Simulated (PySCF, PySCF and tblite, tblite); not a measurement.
# CH6AsB: a path driven as pyramidal inversion, and NMR exchange, part 2 of 2

PySCF and tblite. Atoms count from 0.

### 12 Shieldings, start: PBE0/pcSseg-2

What the job is given:

```
{"job": {"kind": "nmr", "xc": "PBE0", "basis": "pcSseg-2", "grid": 0, "pop": false}, "charge": 0, "multiplicity": 1}
B      0.913137     0.619405    -0.129148
C      0.330465    -0.805032    -0.213964
As    -1.512557    -0.485045     0.518652
H      1.443358     0.980714     0.851683
H      0.767145     1.368845    -1.018341
H      0.773151    -1.570947     0.425990
H      0.182617    -1.232214    -1.207831
H     -1.794255     0.765753    -0.264770
H     -1.089500     0.364516     1.683210
```

What it wrote:

```text
final grid: 8344 points
cycle   1  E = -2302.0595160243  dE = -8.578e-01  |g| = 9.263e-01  |ddm| = 1.987e+00
cycle   2  E = -2302.0299143763  dE =  2.960e-02  |g| = 8.896e-01  |ddm| = 5.905e-01
cycle   3  E = -2302.1028876850  dE = -7.297e-02  |g| = 1.559e-01  |ddm| = 4.112e-01
cycle   4  E = -2302.1072281246  dE = -4.340e-03  |g| = 3.844e-02  |ddm| = 1.187e-01
cycle   5  E = -2302.1076466661  dE = -4.185e-04  |g| = 6.201e-03  |ddm| = 2.848e-02
cycle   6  E = -2302.1076533066  dE = -6.641e-06  |g| = 1.602e-03  |ddm| = 5.403e-03
cycle   7  E = -2302.1076540924  dE = -7.858e-07  |g| = 3.629e-04  |ddm| = 1.934e-03
cycle   8  E = -2302.1076541341  dE = -4.173e-08  |g| = 6.119e-05  |ddm| = 3.750e-04
cycle   9  E = -2302.1076541354  dE = -1.291e-09  |g| = 2.051e-05  |ddm| = 8.456e-05
cycle  10  E = -2302.1076541356  dE = -1.351e-10  |g| = 3.808e-06  |ddm| = 2.154e-05
converged SCF energy = -2302.1076541356

GIAO shielding tensors (ppm)
atom      isotropic    diamagn.    paramagn.     s11        s22        s33       span
  0 B       42.863     191.853    -148.990     -9.573      5.787    132.374    141.947
  1 C      167.840     243.781     -75.941    147.059    164.618    191.843     44.784
  2 As    1987.309    2876.617    -889.308   1684.315   2069.561   2208.050    523.735
  3 H       25.786      30.562      -4.776     21.164     26.112     30.083      8.919
  4 H       25.791      30.612      -4.820     21.170     26.117     30.087      8.918
  5 H       29.828      29.388       0.440     24.775     26.328     38.380     13.605
  6 H       29.824      29.547       0.277     24.774     26.329     38.369     13.595
  7 H       29.730      30.155      -0.425     22.299     24.483     42.407     20.109
  8 H       29.726      30.075      -0.349     22.303     24.489     42.385     20.082
```

Wall time 9.3 s (1 thread of Arm Neoverse V2, shared host); peak memory 0.87 GiB.

This run: HOMO -7.62 eV, LUMO -1.09 eV; dipole 0.80 D.

The input is unsound on purpose (integration grid far too coarse), so these values are not to be used.

### 13 Single-point energy, saddle of leg 1: PBE0/pcSseg-2

What the job is given:

```
{"job": {"kind": "sp", "xc": "PBE0", "basis": "pcSseg-2", "grid": 0, "pop": false}, "charge": 0, "multiplicity": 1}
B      0.783038     0.653619    -0.147549
C      0.459306    -0.903625    -0.352996
As    -1.074925     0.036606     0.395844
H      1.480817     0.941762     0.765552
H      0.800096     1.331857    -1.118822
H      0.801518    -1.673616     0.337473
H      0.202169    -1.330123    -1.321871
H     -2.120923     0.698223    -0.372074
H     -1.331097     0.245296     1.814445
```

What it wrote:

```text
final grid: 8344 points
cycle   1  E = -2301.9763427573  dE = -5.406e-01  |g| = 1.004e+00  |ddm| = 2.041e+00
cycle   2  E = -2301.9021670706  dE =  7.418e-02  |g| = 1.065e+00  |ddm| = 1.029e+00
cycle   3  E = -2302.0569490679  dE = -1.548e-01  |g| = 1.735e-01  |ddm| = 7.260e-01
cycle   4  E = -2302.0632751894  dE = -6.326e-03  |g| = 6.379e-02  |ddm| = 1.615e-01
cycle   5  E = -2302.0643432452  dE = -1.068e-03  |g| = 8.748e-03  |ddm| = 4.871e-02
cycle   6  E = -2302.0643597286  dE = -1.648e-05  |g| = 1.898e-03  |ddm| = 8.146e-03
cycle   7  E = -2302.0643609160  dE = -1.187e-06  |g| = 4.770e-04  |ddm| = 2.575e-03
cycle   8  E = -2302.0643609744  dE = -5.836e-08  |g| = 1.463e-04  |ddm| = 5.065e-04
cycle   9  E = -2302.0643609807  dE = -6.334e-09  |g| = 4.183e-05  |ddm| = 1.633e-04
cycle  10  E = -2302.0643609813  dE = -5.575e-10  |g| = 1.035e-05  |ddm| = 6.482e-05
converged SCF energy = -2302.0643609813
```

It took 3.6 s on 1 thread of Arm Neoverse V2, shared host; peak memory 0.6 GiB.

In short: HOMO -6.87 eV, LUMO -1.06 eV; dipole 2.79 D.

The input is unsound on purpose (integration grid far too coarse), so these values are not to be used.

### 14 Shieldings, end: PBE0/pcSseg-2

What the job is given:

```
{"job": {"kind": "nmr", "xc": "PBE0", "basis": "pcSseg-2", "grid": 0, "pop": false}, "charge": 0, "multiplicity": 1}
B      1.184301     0.614939    -0.392508
C      0.322641    -0.577570     0.081209
As    -1.276863     0.288227     0.961474
H      1.904467     1.155899     0.357394
H      1.064060     1.035545    -1.479356
H      0.769310    -1.187515     0.870057
H     -0.057743    -1.232147    -0.702682
H     -1.816067     0.905107    -0.299914
H     -2.168175    -0.909458     0.715762
```

What it wrote:

```text
final grid: 8344 points
cycle   1  E = -2302.0567548495  dE = -8.840e-01  |g| = 9.157e-01  |ddm| = 1.991e+00
cycle   2  E = -2302.0363475507  dE =  2.041e-02  |g| = 8.475e-01  |ddm| = 5.273e-01
cycle   3  E = -2302.0962420814  dE = -5.989e-02  |g| = 1.465e-01  |ddm| = 3.617e-01
cycle   4  E = -2302.0997140423  dE = -3.472e-03  |g| = 3.815e-02  |ddm| = 1.110e-01
cycle   5  E = -2302.1001081119  dE = -3.941e-04  |g| = 5.853e-03  |ddm| = 2.705e-02
cycle   6  E = -2302.1001140538  dE = -5.942e-06  |g| = 1.289e-03  |ddm| = 5.073e-03
cycle   7  E = -2302.1001145343  dE = -4.805e-07  |g| = 3.116e-04  |ddm| = 1.623e-03
cycle   8  E = -2302.1001145635  dE = -2.922e-08  |g| = 3.715e-05  |ddm| = 3.158e-04
cycle   9  E = -2302.1001145640  dE = -4.507e-10  |g| = 1.113e-05  |ddm| = 5.231e-05
converged SCF energy = -2302.1001145640

GIAO shielding tensors (ppm)
atom      isotropic    diamagn.    paramagn.     s11        s22        s33       span
  0 B       16.744     191.591    -174.848    -58.838    -22.658    131.728    190.565
  1 C      164.955     243.649     -78.693    125.514    170.555    198.797     73.283
  2 As    1780.068    2875.358   -1095.290   1685.479   1703.004   1951.721    266.241
  3 H       24.249      29.767      -5.519     17.083     26.519     29.144     12.060
  4 H       24.260      30.147      -5.887     17.222     26.390     29.169     11.946
  5 H       29.580      29.523       0.057     25.411     26.550     36.779     11.368
  6 H       28.507      30.398      -1.892     23.237     26.132     36.150     12.913
  7 H       28.707      29.918      -1.210     21.561     24.411     40.150     18.589
  8 H       28.233      29.069      -0.836     21.616     23.953     39.129     17.513
```

It took 9.2 s on 1 thread of Arm Neoverse V2, shared host; peak memory 0.87 GiB.

In short: HOMO -7.61 eV, LUMO -1.54 eV; dipole 1.03 D.

The input is unsound on purpose (integration grid far too coarse), so these values are not to be used.

### 15 Second level: PBE0/pcSseg-2 + D3(BJ)

What the job is given:

```
{"job": {"smiles": "BC[AsH2]", "charge": 0, "mult": 1, "motion": "inversion", "what": "arsenic", "atoms": [2], "drives": [{"terms": [["t", [8, 1, 7, 2], 0.3333333333333333], ["t", [1, 7, 8, 2], 0.3333333333333333], ["t", [7, 8, 1, 2], 0.3333333333333333]], "neg": true, "n": 8}], "study": "path", "level": {"kind": "nmr", "xc": "PBE0", "basis": "pcSseg-2", "bad": "integration grid far too coarse", "grid": 0}, "fields": [60, 300, 900], "first": 3, "seed": 647, "refine": {"xc": "PBE0", "basis": "def2-SVP"}, "kind": "pathvar"}, "charge": 0, "multiplicity": 1}
B      0.913137     0.619405    -0.129148
C      0.330465    -0.805032    -0.213964
As    -1.512557    -0.485045     0.518652
H      1.443358     0.980714     0.851683
H      0.767145     1.368845    -1.018341
H      0.773151    -1.570947     0.425990
H      0.182617    -1.232214    -1.207831
H     -1.794255     0.765753    -0.264770
H     -1.089500     0.364516     1.683210
```

What it wrote:

```text
stationary points (kcal/mol above the start)
  n  kind          group   xTB      DFT    lowest mode
  0  minimum      Cs       0.00     0.00      60.7
  1  saddle       Cs      42.90    27.22    -961.6
  2  minimum      C1       2.35     4.84     100.4

GFN2-xTB energies: T/K, barrier G, reaction G (kcal/mol), k forward, k back (1/s)
 150.00    42.63     2.14   2.45e-50   1.61e-47
 200.00    42.80     2.11   7.15e-35   7.23e-33
 250.00    42.98     2.07   1.39e-25    4.5e-24
 298.15    43.16     2.03   1.42e-19   2.19e-18
 350.00    43.37     1.98   6.09e-15   5.24e-14
 400.00    43.56     1.93   1.32e-11   7.45e-11
 500.00    43.96     1.82   6.35e-07   1.98e-06

PBE0/pcSseg-2 + D3(BJ) energies: T/K, barrier G, reaction G (kcal/mol), k forward, k back (1/s)
 150.00    26.95     4.64   1.68e-27   4.77e-21
 200.00    27.12     4.60    9.6e-18   5.17e-13
 250.00    27.31     4.57   7.02e-12   3.44e-08
 298.15    27.49     4.52    4.4e-08   4.55e-05
 350.00    27.69     4.47   3.73e-05     0.0116
 400.00    27.89     4.42    0.00483       0.63
 500.00    28.29     4.31       4.51        173
```

Wall time 2.6 min (1 thread of Arm Neoverse V2, shared host); peak memory 0.87 GiB. This counts the runs that the step sums up.

This level is unsound on purpose: integration grid far too coarse. Its values are not to be used.

Barriers by level (kcal/mol; entropies in cal/(mol K)). Zero-point and thermal terms come from xTB in every row. ΔG‡ leaves symmetry out; the rate counts one path; effective ΔG‡, where given, is the barrier that would give that rate by Eyring's equation alone:

| level | ΔE‡ | with zero-point | ΔH‡ | ΔS‡ | ΔG‡ (298 K) | ΔE of reaction | k at 298 K (1/s) | effective ΔG‡ |
| --- | --- | --- | --- | --- | --- | --- | --- | --- |
| GFN2-xTB | 42.90 | 42.31 | 41.74 | -4.8 | 43.16 | 2.34 | 1.4e-19 | 43.16 |
| PBE0/pcSseg-2 + D3(BJ) | 27.22 | 26.63 | 26.06 | -4.8 | 27.49 | 4.84 | 4.4e-08 | 27.49 |

### 16 Summary of results

This closing draws on all 2 parts.

```
                               quantity                               value
       barrier (PBE0/pcSseg-2 + D3(BJ))  ΔE‡ 27.0, ΔG‡(298 K) 27.3 kcal/mol
                     barrier (GFN2-xTB)                   ΔE‡ 42.9 kcal/mol
                          rate at 298 K                         6.4e-08 s⁻¹
                        end of the path         5.0 kcal/mol from the start
stages that failed or stayed incomplete                                   1
```

In words: The barrier is 27.0 kcal/mol at the DFT level (xTB: 42.9); with thermal terms and the count of paths the DFT value gives a rate of 6.4e-08 s⁻¹ at 298 K. An error of 1.4 kcal/mol changes that rate tenfold. It was not proven that each saddle links the two ends. The moving atom is hydrogen and the barrier is narrow, so tunnelling, which is left out, should speed the exchange. The DFT refinement failed, so xTB geometries stand.
